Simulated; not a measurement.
# LiHf2O2: a trial structure relaxed, part 2 of 3

Aim: relax a trial structure of LiHf2O2 and see where it ends.

DFT PBE, scalar-relativistic, plane waves, PAW.

**4. Relaxation on the finer mesh**

The end of the coarse run is made exact in the group found at a tolerance of 0.06 Å and reduced to its primitive cell.

input.yaml reads:

```yaml
crystal:
  lattice:
    - [6.2645043611, 0.0, 0.0]
    - [0.0, 6.2645043611, 0.0]
    - [0.0, 0.0, 3.998703068]
  atoms:
    - { symbol: Li, position: [0.0, 0.0, 0.0] }
    - { symbol: Li, position: [0.5, 0.5, 0.0] }
    - { symbol: Hf, position: [0.3210836995, 0.8210836995, 0.5] }
    - { symbol: Hf, position: [0.8210836995, 0.6789163005, 0.5] }
    - { symbol: Hf, position: [0.1789163005, 0.3210836995, 0.5] }
    - { symbol: Hf, position: [0.6789163005, 0.1789163005, 0.5] }
    - { symbol: O, position: [0.2899383985, 0.7899383985, 0.0] }
    - { symbol: O, position: [0.7899383985, 0.7100616015, 0.0] }
    - { symbol: O, position: [0.2100616015, 0.2899383985, 0.0] }
    - { symbol: O, position: [0.7100616015, 0.2100616015, 0.0] }
basis:
  ecutwfc: 420
kpoints:
  mp_grid: { grid: [6, 6, 10] }
hamiltonian:
  xc: pbe
scf:
  occupations: { method: gaussian, width: 0.1 }
output:
  forces: true
  stress: true
  eigenvalues: true
  write_density: true
  write_potential: true
  elf: true
  volumetric_format: npy
relax:
  adjacent_minimum: "off"
  f_tol: 0.01
  max_steps: 80
  cell: { stress_tol: 0.05 }
```

Launch:

```console
> dft run input.yaml --threads 1 --pin off --max-ram 2560MiB --backend cpu --events-out ev --progress --plain --runs-dir out
```

Standard output:

```text
Warning: RAYON_NUM_THREADS=1 ignored (pool sized by the plan → 1); use --threads N
[... 10 set-up lines as earlier in the session ...]
Crystal: 10 atoms, lattice volume = 156.925 Å³
Basis set: ecut = 420 eV, 3065 PW (Γ), exchange–correlation on 90×90×54 points (8 copies of the dense FFT grid, shifted against one another)
Bands: 81, of which v1, the nominal top of the filled ones, is band 67 counted from 1 (66 counted from 0)
[... 1 set-up line as earlier in the session ...]
Space group: P4/mbm (ITA 127), of the structure as read, at distance tolerance 5.4e-5 Å
k-points: 60 of 360
[... 10 set-up lines as earlier in the session ...]
SCF iter   1: F=—  HF=-65571.926852 eV  |F-HF|=—  |Δ(HF+E_count)|=         —  Δρ=5.61e-3  dr2=4.71e-2  ethr=1.77e-3  ⟨swp⟩=5.5  Hψ=15735  notcnv=0  defer=10
preconditioner: auto → LDOS  [metal: Δε(μ)=0.037 eV  Ē_g=16.639 eV  σ=0.100 eV  W_gap=0.21  n_scr=46 (ndim 8)  ℏωp=32.7 eV  f_vac=0.018  D(μ)=3.51/eV (n_scr^D=22)  β→1.0]
SCF iter   2: F=—  HF=-65571.925833 eV  |F-HF|=—  |Δ(HF+E_count)|=   1.02e-3  Δρ=3.49e-3  dr2=1.60e-2  ethr=3.51e-5  ⟨swp⟩=2.2  Hψ=9580  notcnv=0  defer=399
SCF iter   3: F=—  HF=-65571.926048 eV  |F-HF|=—  |Δ(HF+E_count)|=   2.15e-4  Δρ=3.31e-3  dr2=1.44e-2  ethr=1.20e-5  ⟨swp⟩=2.1  Hψ=8323  notcnv=0  defer=399
SCF iter   4: F=—  HF=-65571.922756 eV  |F-HF|=—  |Δ(HF+E_count)|=   3.29e-3  Δρ=6.53e-4  dr2=5.78e-4  ethr=1.07e-5  ⟨swp⟩=2.0  Hψ=7206  notcnv=0  defer=399
SCF iter   5: F=—  HF=-65571.922632 eV  |F-HF|=—  |Δ(HF+E_count)|=   1.24e-4  Δρ=2.33e-4  dr2=7.25e-5  ethr=4.31e-7  ⟨swp⟩=2.0  Hψ=8125  notcnv=0  defer=399
SCF iter   6: F=—  HF=-65571.923194 eV  |F-HF|=—  |Δ(HF+E_count)|=   5.62e-4  Δρ=4.28e-5  dr2=2.04e-6  ethr=5.41e-8  ⟨swp⟩=2.0  Hψ=8111  notcnv=0  defer=389
SCF iter   7: F=—  HF=-65571.923194 eV  |F-HF|=—  |Δ(HF+E_count)|=   1.21e-7  Δρ=1.55e-5  dr2=1.99e-7  ethr=1.52e-9  ⟨swp⟩=2.0  Hψ=8489  notcnv=0  defer=389
SCF iter   8: F=-65571.923194 eV  HF=-65571.923194 eV  |F-HF|=2.36e-8  |Δ(HF+E_count)|=   2.29e-7  Δρ=3.87e-6  dr2=1.46e-8  ethr=7.46e-11  ⟨swp⟩=12.7  Hψ=34649  notcnv=0
SCF 1 converged in 8 iterations: F = -65571.923194 eV  dr2 = 1.46e-8
relax step   1: F+E_penalty+E_count = -65571.92319441 eV  Δ(F+E_penalty+E_count) = +0.000e0 eV  max|allowed force component| = 2.491e-3 eV/Å  Δτ_max = 0.0000 Å  P = -0.076 GPa  Ω = 156.925 Å³  (8 SCF iters, dr2 threshold 1.00e-7 eV, accepted)
Crystal: 10 atoms, lattice volume = 156.154 Å³
Initial density: handed on by an earlier stage of this run
Initial wavefunctions: those handed on with the density
iter 1 solved again at ethr=1.78e-6 eV; its pass at ethr=3.10e-3 eV (dr2=2.38e-3 eV) is discarded
SCF iter   1: F=—  HF=-65571.923911 eV  |F-HF|=—  |Δ(HF+E_count)|=         —  Δρ=1.32e-3  dr2=2.24e-3  ethr=1.78e-6  ⟨swp⟩=2.1  Hψ=20310  notcnv=0
preconditioner: auto → LDOS  [metal: Δε(μ)=0.039 eV  Ē_g=16.608 eV  σ=0.100 eV  W_gap=0.22  n_scr=46 (ndim 8)  ℏωp=32.8 eV  f_vac=0.022  D(μ)=3.43/eV (n_scr^D=18)  β→1.0]
SCF iter   2: F=—  HF=-65571.924145 eV  |F-HF|=—  |Δ(HF+E_count)|=   2.33e-4  Δρ=1.45e-3  dr2=3.03e-3  ethr=1.67e-6  ⟨swp⟩=2.0  Hψ=8538  notcnv=0
SCF iter   3: F=—  HF=-65571.923433 eV  |F-HF|=—  |Δ(HF+E_count)|=   7.12e-4  Δρ=2.79e-4  dr2=1.06e-4  ethr=1.67e-6  ⟨swp⟩=2.0  Hψ=7783  notcnv=0
SCF iter   4: F=—  HF=-65571.924001 eV  |F-HF|=—  |Δ(HF+E_count)|=   5.68e-4  Δρ=8.54e-5  dr2=9.60e-6  ethr=7.92e-8  ⟨swp⟩=2.0  Hψ=7774  notcnv=0
SCF iter   5: F=—  HF=-65571.924001 eV  |F-HF|=—  |Δ(HF+E_count)|=   1.58e-7  Δρ=2.32e-5  dr2=7.41e-7  ethr=7.16e-9  ⟨swp⟩=2.0  Hψ=8427  notcnv=0
SCF iter   6: F=—  HF=-65571.924002 eV  |F-HF|=—  |Δ(HF+E_count)|=   5.06e-7  Δρ=8.65e-6  dr2=6.43e-8  ethr=9.07e-11  ⟨swp⟩=9.5  Hψ=40881  notcnv=0
SCF iter   7: F=-65571.924002 eV  HF=-65571.924002 eV  |F-HF|=5.78e-9  |Δ(HF+E_count)|=   2.07e-9  Δρ=3.27e-6  dr2=6.80e-9  ethr=4.80e-11  ⟨swp⟩=9.2  Hψ=35032  notcnv=0
SCF 2 converged in 7 iterations: F = -65571.924002 eV  dr2 = 6.80e-9
relax step   2: F+E_penalty+E_count = -65571.92400173 eV  Δ(F+E_penalty+E_count) = -8.073e-4 eV  max|allowed force component| = 4.004e-2 eV/Å  Δτ_max = 0.0078 Å  P = +0.187 GPa  Ω = 156.154 Å³  energy of the carried Pulay correction = +1.598e-3 eV  (7 SCF iters, dr2 threshold 1.22e-7 eV, rejected (line search))
Crystal: 10 atoms, lattice volume = 156.596 Å³
iter 1 solved again at ethr=1.06e-6 eV; its pass at ethr=3.10e-3 eV (dr2=1.42e-3 eV) is discarded
SCF iter   1: F=—  HF=-65571.923966 eV  |F-HF|=—  |Δ(HF+E_count)|=         —  Δρ=1.09e-3  dr2=1.38e-3  ethr=1.06e-6  ⟨swp⟩=2.0  Hψ=19441  notcnv=0
preconditioner: auto → LDOS  [metal: Δε(μ)=0.035 eV  Ē_g=16.608 eV  σ=0.100 eV  W_gap=0.19  n_scr=46 (ndim 8)  ℏωp=32.8 eV  f_vac=0.024  D(μ)=3.56/eV (n_scr^D=22)  β→1.0]
SCF iter   2: F=—  HF=-65571.924038 eV  |F-HF|=—  |Δ(HF+E_count)|=   7.16e-5  Δρ=9.77e-4  dr2=1.45e-3  ethr=1.03e-6  ⟨swp⟩=2.0  Hψ=8542  notcnv=0
SCF iter   3: F=—  HF=-65571.923667 eV  |F-HF|=—  |Δ(HF+E_count)|=   3.70e-4  Δρ=2.90e-4  dr2=1.13e-4  ethr=1.03e-6  ⟨swp⟩=2.0  Hψ=8401  notcnv=0
SCF iter   4: F=—  HF=-65571.923650 eV  |F-HF|=—  |Δ(HF+E_count)|=   1.74e-5  Δρ=7.52e-5  dr2=7.15e-6  ethr=8.44e-8  ⟨swp⟩=2.0  Hψ=7680  notcnv=0
SCF iter   5: F=—  HF=-65571.924244 eV  |F-HF|=—  |Δ(HF+E_count)|=   5.94e-4  Δρ=2.02e-5  dr2=5.19e-7  ethr=5.34e-9  ⟨swp⟩=2.0  Hψ=8888  notcnv=0
SCF iter   6: F=—  HF=-65571.924244 eV  |F-HF|=—  |Δ(HF+E_count)|=   3.58e-7  Δρ=6.08e-6  dr2=3.68e-8  ethr=3.88e-10  ⟨swp⟩=2.0  Hψ=8434  notcnv=0
SCF iter   7: F=—  HF=-65571.924244 eV  |F-HF|=—  |Δ(HF+E_count)|=   8.92e-9  Δρ=2.47e-6  dr2=4.88e-9  ethr=2.74e-11  ⟨swp⟩=2.0  Hψ=8890  notcnv=0
SCF iter   8: F=—  HF=-65571.924244 eV  |F-HF|=—  |Δ(HF+E_count)|=  2.62e-10  Δρ=9.12e-7  dr2=5.03e-10  ethr=3.64e-12  ⟨swp⟩=2.0  Hψ=8888  notcnv=0
SCF iter   9: F=-65571.924244 eV  HF=-65571.924244 eV  |F-HF|=0.00e0  |Δ(HF+E_count)|=  7.71e-10  Δρ=1.25e-7  dr2=1.43e-11  ethr=1.00e-12  ⟨swp⟩=6.2  Hψ=25534  notcnv=0
SCF 3 converged in 9 iterations: F = -65571.924244 eV  dr2 = 1.43e-11
relax step   3: F+E_penalty+E_count = -65571.92424439 eV  Δ(F+E_penalty+E_count) = -1.050e-3 eV  max|allowed force component| = 2.199e-3 eV/Å  Δτ_max = 0.0024 Å  P = +0.015 GPa  Ω = 156.596 Å³  energy of the carried Pulay correction = +6.815e-4 eV  (9 SCF iters, accepted)
[... 8 lines left out ...]
relax step   4: F+E_penalty+E_count = -65571.92430022 eV  Δ(F+E_penalty+E_count) = -5.584e-5 eV  max|allowed force component| = 7.836e-4 eV/Å  Δτ_max = 0.0001 Å  P = -0.008 GPa  Ω = 156.574 Å³  energy of the carried Pulay correction = +7.258e-4 eV  (4 SCF iters, dr2 threshold 2.21e-8 eV, accepted)
Initial wavefunctions: pseudopotential atomic-orbital guess (no wavefunctions were taken with the density)
iter 1 solved again at ethr=1.16e-7 eV; its pass at ethr=3.10e-3 eV (dr2=1.55e-4 eV) is discarded
SCF iter   1: F=—  HF=-65571.922996 eV  |F-HF|=—  |Δ(HF+E_count)|=         —  Δρ=2.30e-5  dr2=1.32e-7  ethr=1.16e-7  ⟨swp⟩=3.0  Hψ=27941  notcnv=0
preconditioner: auto → LDOS  [metal: Δε(μ)=0.006 eV  Ē_g=16.607 eV  σ=0.100 eV  W_gap=0.04  n_scr=46 (ndim 8)  ℏωp=32.8 eV  f_vac=0.024  D(μ)=3.56/eV (n_scr^D=22)  β→1.0]
SCF iter   2: F=—  HF=-65571.923593 eV  |F-HF|=—  |Δ(HF+E_count)|=   5.96e-4  Δρ=2.07e-5  dr2=4.68e-7  ethr=9.83e-11  ⟨swp⟩=3.2  Hψ=12736  notcnv=0
SCF iter   3: F=—  HF=-65571.923593 eV  |F-HF|=—  |Δ(HF+E_count)|=   8.05e-8  Δρ=6.44e-6  dr2=2.38e-8  ethr=9.83e-11  ⟨swp⟩=2.0  Hψ=7756  notcnv=0
SCF iter   4: F=—  HF=-65571.923593 eV  |F-HF|=—  |Δ(HF+E_count)|=   6.23e-9  Δρ=2.41e-6  dr2=3.32e-9  ethr=1.78e-11  ⟨swp⟩=2.0  Hψ=7697  notcnv=0
SCF iter   5: F=—  HF=-65571.923593 eV  |F-HF|=—  |Δ(HF+E_count)|=   2.20e-9  Δρ=7.88e-7  dr2=7.43e-10  ethr=2.48e-12  ⟨swp⟩=2.1  Hψ=8865  notcnv=0
SCF iter   6: F=-65571.923593 eV  HF=-65571.923593 eV  |F-HF|=5.82e-11  |Δ(HF+E_count)|=  6.11e-10  Δρ=1.30e-7  dr2=1.76e-11  ethr=1.00e-12  ⟨swp⟩=5.0  Hψ=28268  notcnv=0
SCF 5 converged in 6 iterations: F = -65571.923593 eV  dr2 = 1.76e-11
relax step   5: F+E_penalty+E_count = -65571.92359265 eV  Δ(F+E_penalty+E_count) = +7.076e-4 eV  max|allowed force component| = 7.776e-4 eV/Å  Δτ_max = 0.0000 Å  P = -0.016 GPa  Ω = 156.574 Å³  stress off target by 1.68e-2 GPa  SCF on the basis re-selected at this cell (its energy is not comparable with the rows above)  (6 SCF iters)
basis re-selected at this cell: Δ(F+E_penalty+E_count) = +7.076e-4 eV, ΔP = -0.007 GPa vs the last step (what re-selecting the basis moved, of the pressure what is left beyond the Pulay correction that the steps carried, after the strain that the cell walked since its last selection, with what the two solves' SCF thresholds leave and, on support functions, any second-order correction that the steps lacked; it is no measure of the basis error at this ecutwfc). This SCF's stress stands 1.68e-2 GPa from its target on what of the cell is left free (relax.cell.stress_tol is 5.00e-2 GPa) and its largest allowed force component is 7.78e-4 eV/Å (relax.f_tol is 1.00e-2 eV/Å): within both
SCF converged after 6 iterations
Free energy (F): -65571.923593 eV
Harris-Foulkes:  -65571.923593 eV  (|F-HF|=5.82e-11)
Internal energy: -65571.905796 eV  (E = F + TS)
E sigma→0 (E₀):  -65571.914694 eV
Entropy (-TS):   -0.017797 eV (-1.780 meV/atom)
Fermi energy:    13.141898 eV
--- Per-component energies (eV) ---
  E_band       = -637.006434
  E_kinetic    = 2432.766228
  E_local      = -26166.344510  (includes V_loc(G=0)·N_el)
  E_nonlocal   = -4848.524194
  E_hartree    = 11945.442220
  E_xc         = -1514.726439
  E_vxc        = -1465.721626  (∫ρ·V_xc dr)
  E_paw        = -28385.774034  (= ΣΔE_a)
  E_vpaw       = 5519.923388  (= ΣTr[D̂ρ^β])
  E_aug_tail   = 0.009809  (compensation charges beyond the density's cutoff)
  E_ewald      = -19034.754877
  E_smearing   = -0.017797  (= −TS)
  E_closure    = 0.000000  (closes the sum)
  Σ components = -65571.923593   (vs F -65571.923593, Δ=0.00e0)
--- Forces (eV/Å), atoms counted from 1 ---
  atom   1  Li     0.00000000     0.00000000     0.00000000
  atom   2  Li     0.00000000    -0.00000000     0.00000000
  atom   3  Hf    -0.00040402    -0.00040402     0.00000000
  atom   4  Hf    -0.00040402     0.00040402     0.00000000
  atom   5  Hf     0.00040402    -0.00040402     0.00000000
  atom   6  Hf     0.00040402     0.00040402     0.00000000
  atom   7  O     -0.00077756    -0.00077756     0.00000000
  atom   8  O     -0.00077756     0.00077756     0.00000000
  atom   9  O      0.00077756    -0.00077756     0.00000000
  atom  10  O      0.00077756     0.00077756     0.00000000
  max |Σ_I F_I| component: 1.69e-17 eV/Å
--- Stress (GPa, compression-positive) ---
       -0.016799       0.000000       0.000000
        0.000000      -0.016799       0.000000
        0.000000       0.000000      -0.013880
  P = ⅓ Tr σ = -0.0158 GPa (-0.158 kbar)
--- Band table (eV; the first three rows and the last of 60) ---
  k-point 0: bands = ["-49.2249", "-49.2007", "-49.2007", "-49.1968", "-32.8619", "-32.8618", "-18.0944", "-18.0706", "-18.0458", "-18.0144", "-18.0144", "-17.9932", "-17.9932", "-17.9811", "-17.7945", "-17.7719", "-17.6616", "-17.6616", "-6.2353", "-6.0273", "-6.0273", "-5.8507", "0.8321", "0.8335", "0.8335", "0.8338", "0.8376", "0.8411", "0.8411", "0.8416", "0.8446", "0.8468", "0.8468", "0.8484", "0.8567", "0.8612", "0.8612", "0.8652", "0.8665", "0.8722", "0.8722", "0.8728", "0.8744", "0.8847", "0.8847", "0.8885", "0.8912", "0.9093", "0.9165", "0.9165", "7.8667", "8.0405", "8.2049", "8.2049", "8.3452", "9.1787", "9.3711", "9.3711", "9.4568", "9.6623", "9.6623", "9.7874", "10.0836", "11.8072", "11.8085", "11.8085", "13.0559", "13.8679", "13.9197", "14.0535", "14.2716", "14.4485", "14.4485", "14.8841", "14.8841", "15.1255", "16.0047", "16.4421", "17.1784", "17.1784", "18.3477"]
  k-point 1: bands = ["-49.2248", "-49.2006", "-49.2006", "-49.1967", "-32.8619", "-32.8617", "-18.0937", "-18.0700", "-18.0661", "-18.0162", "-18.0162", "-18.0100", "-18.0100", "-17.9997", "-17.7937", "-17.7714", "-17.6609", "-17.6609", "-6.1326", "-5.9286", "-5.9286", "-5.7536", "0.8321", "0.8335", "0.8335", "0.8338", "0.8404", "0.8418", "0.8431", "0.8431", "0.8467", "0.8475", "0.8475", "0.8487", "0.8565", "0.8611", "0.8611", "0.8659", "0.8679", "0.8722", "0.8731", "0.8735", "0.8735", "0.8857", "0.8857", "0.8900", "0.9009", "0.9129", "0.9214", "0.9214", "7.7814", "7.8683", "8.0801", "8.0801", "8.2990", "8.8268", "9.0485", "9.0485", "9.3266", "9.7103", "9.7116", "9.7116", "10.1727", "11.8186", "11.8244", "11.8244", "12.9555", "13.8746", "13.8903", "14.2972", "14.3355", "14.4795", "14.4795", "15.0092", "15.0092", "15.1678", "15.9983", "16.6142", "17.2024", "17.2024", "17.8062"]
  k-point 2: bands = ["-49.2245", "-49.2003", "-49.2003", "-49.1964", "-32.8619", "-32.8616", "-18.1184", "-18.0924", "-18.0684", "-18.0634", "-18.0634", "-18.0474", "-18.0112", "-18.0112", "-17.7918", "-17.7700", "-17.6592", "-17.6592", "-5.8552", "-5.6627", "-5.6627", "-5.4922", "0.8321", "0.8336", "0.8336", "0.8339", "0.8422", "0.8455", "0.8455", "0.8468", "0.8492", "0.8513", "0.8515", "0.8515", "0.8560", "0.8610", "0.8610", "0.8704", "0.8705", "0.8722", "0.8750", "0.8770", "0.8770", "0.8903", "0.8903", "0.8942", "0.9229", "0.9240", "0.9353", "0.9353", "7.4889", "7.5727", "7.7438", "7.7485", "7.7485", "8.4146", "8.4146", "8.6250", "8.8498", "9.5203", "9.6658", "9.6658", "10.1051", "11.8283", "11.8283", "11.8461", "12.8064", "13.8998", "13.9607", "14.3681", "14.5408", "14.5408", "14.9603", "15.3060", "15.4033", "15.4033", "16.0298", "17.0503", "17.1405", "17.4286", "17.4286"]
  k-point 59: bands = ["-49.2097", "-49.2097", "-49.1997", "-49.1997", "-32.8616", "-32.8616", "-18.2115", "-18.2115", "-18.1893", "-18.1893", "-17.9749", "-17.9749", "-17.9378", "-17.9378", "-17.9110", "-17.9110", "-17.6947", "-17.6947", "-4.9186", "-4.9186", "-4.8871", "-4.8871", "0.8173", "0.8173", "0.8331", "0.8331", "0.8460", "0.8460", "0.8503", "0.8503", "0.8539", "0.8539", "0.8628", "0.8628", "0.8640", "0.8640", "0.8700", "0.8700", "0.8912", "0.8912", "0.8965", "0.8965", "0.8979", "0.8979", "0.9106", "0.9106", "0.9859", "0.9859", "0.9922", "0.9922", "6.3771", "6.3771", "6.4008", "6.4008", "7.7831", "7.7831", "7.9182", "7.9182", "8.2482", "8.2482", "9.0198", "9.0198", "10.9363", "10.9363", "11.0532", "11.0532", "12.5406", "12.5406", "14.8558", "14.8558", "14.8943", "14.8943", "16.0270", "16.0270", "16.4317", "16.4317", "17.4113", "17.4113", "18.1378", "18.1378", "18.4427"]
--- Relaxed structure (4 steps of the walk, 3 accepted, 1 SCFs on fresh bases) ---
  F+E_penalty+E_count = -65571.92359265 eV   max|allowed force component| = 7.776e-4 eV/Å   (the final SCF, on the basis selected at the relaxed cell)
  cell:  # Å, volume = 156.5744 Å³
    - [6.255529135295784, 0.0, 0.0]
    - [0.0, 6.255529135295784, 0.0]
    - [0.0, 0.0, 4.001221709789662]
  atoms:
    - { symbol: Li, position: [-7.463674058361962e-21, -6.814658922852237e-21, 0.0] }
    - { symbol: Li, position: [0.5, 0.5, 0.0] }
    - { symbol: Hf, position: [0.32109438863103046, 0.8210943886310306, 0.5] }
    - { symbol: Hf, position: [0.8210943886310306, 0.6789056113689694, 0.5] }
    - { symbol: Hf, position: [0.17890561136896949, 0.32109438863103046, 0.5] }
    - { symbol: Hf, position: [0.6789056113689694, 0.17890561136896949, 0.5] }
    - { symbol: O, position: [0.29020364532762777, 0.7902036453276277, 0.0] }
    - { symbol: O, position: [0.7902036453276277, 0.7097963546723723, 0.0] }
    - { symbol: O, position: [0.20979635467237226, 0.29020364532762777, 0.0] }
    - { symbol: O, position: [0.7097963546723723, 0.20979635467237226, 0.0] }
```

Wall time 5.1 min (1 thread of Arm Neoverse V2, shared host); peak memory 0.78 GiB.

Step by step:

```
step  E - E(step 1) (eV/cell)  largest force component (eV/Å)  pressure (GPa)  volume (Å³)
   1                   0.0000                          0.0025           -0.08       156.93
   2                  -0.0008                          0.0400            0.19       156.15
   3                  -0.0010                          0.0022            0.02       156.60
   4                  -0.0011                          0.0008           -0.01       156.57
   5                  -0.0004                          0.0008           -0.02       156.57
```

Step 1 is the start. Step 5 repeats the geometry before it on a plane-wave basis chosen anew for that cell, so its energy need not be comparable with the rows above. Step 2 was tried and not accepted.

|  | before | after | change |
| --- | --- | --- | --- |
| a (Å) | 6.265 | 6.256 | -0.1 % |
| b (Å) | 6.265 | 6.256 | -0.1 % |
| c (Å) | 3.999 | 4.001 | +0.1 % |
| volume (Å³/atom) | 15.69 | 15.66 | -0.2 % |
| shortest distance (Å) | 2.018 | 2.019 | 0.0 % |
| space group (0.01 Å) | P4/mbm | P4/mbm | same |

Forces and stress were held to the start's 16 operations: a distortion of lower symmetry was not tested.

Density in a lattice plane of the grid's cell (edges 6.26 and 6.26 Å, at 0.000 of the third edge), which holds Li and O.

Ten even steps from ' ' (0.03 e/Å³) to '@' (9.45 e/Å³):
```
==::                                          ::
            ......                              
          ..--==--..                            
          ::**##**::                ..::..      
          ::++**==::              ::++**==::    
            ..::..                ::**##**::    
                                  ..--==--..    
                                    ......      
                      ::==::                    
                    ..++@@++..                  
                      ::==::                    
        ......                                  
      ..--==--..                                
      ::**##**::                ..::..          
      ::==**++::              ::==**++::        
        ..::..                ::**##**::        
                              ..--==--..        
                                ......          
==::                                          ::
@@++..                                      ..++
```
Columns run along the first of these edges and rows up along the second, over one cell in 24 and 20 even steps from the bottom left corner. Atoms in the plane (fractional): Li at (1.00, 1.00), Li at (0.50, 0.50), O at (0.29, 0.79), O at (0.79, 0.71), O at (0.21, 0.29), O at (0.71, 0.21).

ELF in the same plane.

Ten even steps from ' ' (0.00) to '@' (1.00):
```
@@##..  ::==++++++==--..                    ..##
..    ..++##########++--..        ..::::::..    
    ..==######**##%%##==..    ..--++******++--  
    ..++####++--++%%##++..    ::++##%%######**--
..  ..==##%%**++**####==..  ..==##%%**++**####==
..    ::++##%%######**--    ..++####++--++%%##++
..    ..--++******++--      ..==######**##%%##==
..        ..::::::..    ..    ..++##########++--
                    ..##@@##..  ::==++++++==--..
      ........      ==@@@@@@==      ........    
  ..--==++++++==::  ..##@@##..                  
..--++##########++..    ..    ..::::::..        
..==##%%##**######==..      --++******++--..    
..++##%%++--++####++..    --**######%%##++::    
..==####**++**%%##==..  ..==####**++**%%##==..  
  --**######%%##++::    ..++##%%++--++####++..  
    --++******++--..    ..==##%%##**######==..  
..    ..::::::..        ..--++##########++..    
@@##..                    ..--==++++++==::  ..##
@@@@==      ........          ........      ==@@
```
Columns run along the first of these edges and rows up along the second, over one cell in 24 and 20 even steps from the bottom left corner. Atoms in the plane (fractional): Li at (1.00, 1.00), Li at (0.50, 0.50), O at (0.29, 0.79), O at (0.79, 0.71), O at (0.21, 0.29), O at (0.71, 0.21).

Both are smooth fields of the valence electrons: close to the nuclei they are not physical.

Maxima of ELF outside the ion cores: 0.84 in the shell around O, 0.6 Å from O; 0.83 between the atoms, 1.9 Å from Li.

(Part 2 of 3 ends here.)
